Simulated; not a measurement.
Born–Oppenheimer molecular dynamics of a periodic cell of 27 atoms, H₁₅N₂F₁₀ (host H8NF5, host structure I4_1/a, one H atom removed). It starts from an unrelaxed structure (largest force component 14.50 eV/Å).

The calculation used an electronic-structure code, DFT PBE-D3(BJ), scalar-relativistic, plane waves, PAW. Settings: accuracy low, cutoff 420 eV, k mesh 2x2x2, fermi-dirac smearing 0.05 eV, no spin polarisation.

```
ensemble        : NVT, Langevin thermostat
time step       : 0.5 fs
steps asked     : 100
set temperature : 500 K
friction        : 0.05 /fs
seed            : 805520
```

First frame:

```xyz
27
Lattice="-3.2463 3.2463 6.6100 3.2463 -3.2463 6.6100 3.2463 3.2463 -6.6100" Properties=species:S:1:pos:R:3
H 3.603 0.591 3.834
H 2.655 3.603 0.529
H 0.591 -0.357 7.139
H 2.889 2.655 -0.529
H 3.837 -0.357 2.776
H 0.357 0.591 6.081
H 2.655 0.357 2.776
H 0.889 4.376 4.217
H 5.363 0.889 0.912
H -0.889 2.117 4.217
H -2.117 2.357 7.522
H 2.357 2.117 5.698
H 1.130 2.357 2.393
H 0.889 1.130 -0.912
H -1.130 4.136 2.393
N 3.246 0.000 3.305
N 0.000 0.000 6.610
F 0.000 3.246 3.305
F 0.000 0.000 0.000
F 4.532 1.593 -1.969
F 4.900 1.285 1.336
F -1.285 1.653 4.641
F -1.653 1.961 7.946
F 1.961 1.653 5.274
F 1.593 1.961 1.969
F 1.285 1.593 -1.336
F 1.653 1.285 8.579
```

Q: What does the run give?

A: All steps were run.

- steps done: 100
- time covered: 50 fs
- mean temperature over the second half: 898 K
- spread of the potential energy over the second half: 42.9 meV per atom
- mean potential energy of the second half above the start: -665.2 meV per atom

The mean temperature of the second half is 80 % above the set value. The start is strongly strained: it lies 0.8 eV per atom above the lowest frames. A run of 0.05 ps of so small a system gives no equilibrium averages. Limits of this set-up: coarse k mesh, odd electron count without spin, low accuracy level.

Q: What happens to the structure?

A: Mean squared displacements from the first frame to the last, about the centre of mass: H 0.20 Å², N 0.03 Å², F 0.04 Å². This is one draw of velocities; another would differ in detail.

Q: How do temperature and energy run in time?

A: 
```tsv
time (fs)	T (K)	potential energy less start (eV)
0.0	481	0.000
1.5	5361	-19.409
3.0	3679	-15.449
4.5	816	-6.579
6.0	647	-5.765
7.5	2545	-13.082
9.0	3751	-19.505
10.5	1507	-12.668
12.0	2178	-15.798
13.5	2664	-19.213
15.0	1173	-14.528
16.5	494	-12.234
18.0	1385	-15.164
19.5	2312	-18.730
21.0	1394	-16.185
22.5	1610	-17.703
24.0	1802	-18.895
25.5	1041	-16.598
27.0	470	-14.810
28.5	901	-16.364
30.0	1585	-18.953
31.5	1156	-18.301
33.0	1013	-18.039
34.5	1249	-18.819
36.0	843	-17.741
37.5	579	-16.765
39.0	731	-17.518
40.5	950	-18.432
42.0	943	-18.390
43.5	970	-19.090
45.0	790	-18.757
46.5	739	-19.059
48.0	601	-18.721
49.5	701	-18.882
```

The run took 11 min on 1 thread of AMD EPYC 7R43 64-Core Processor (Zen 3), on a shared host, peak memory 0.7 GiB.
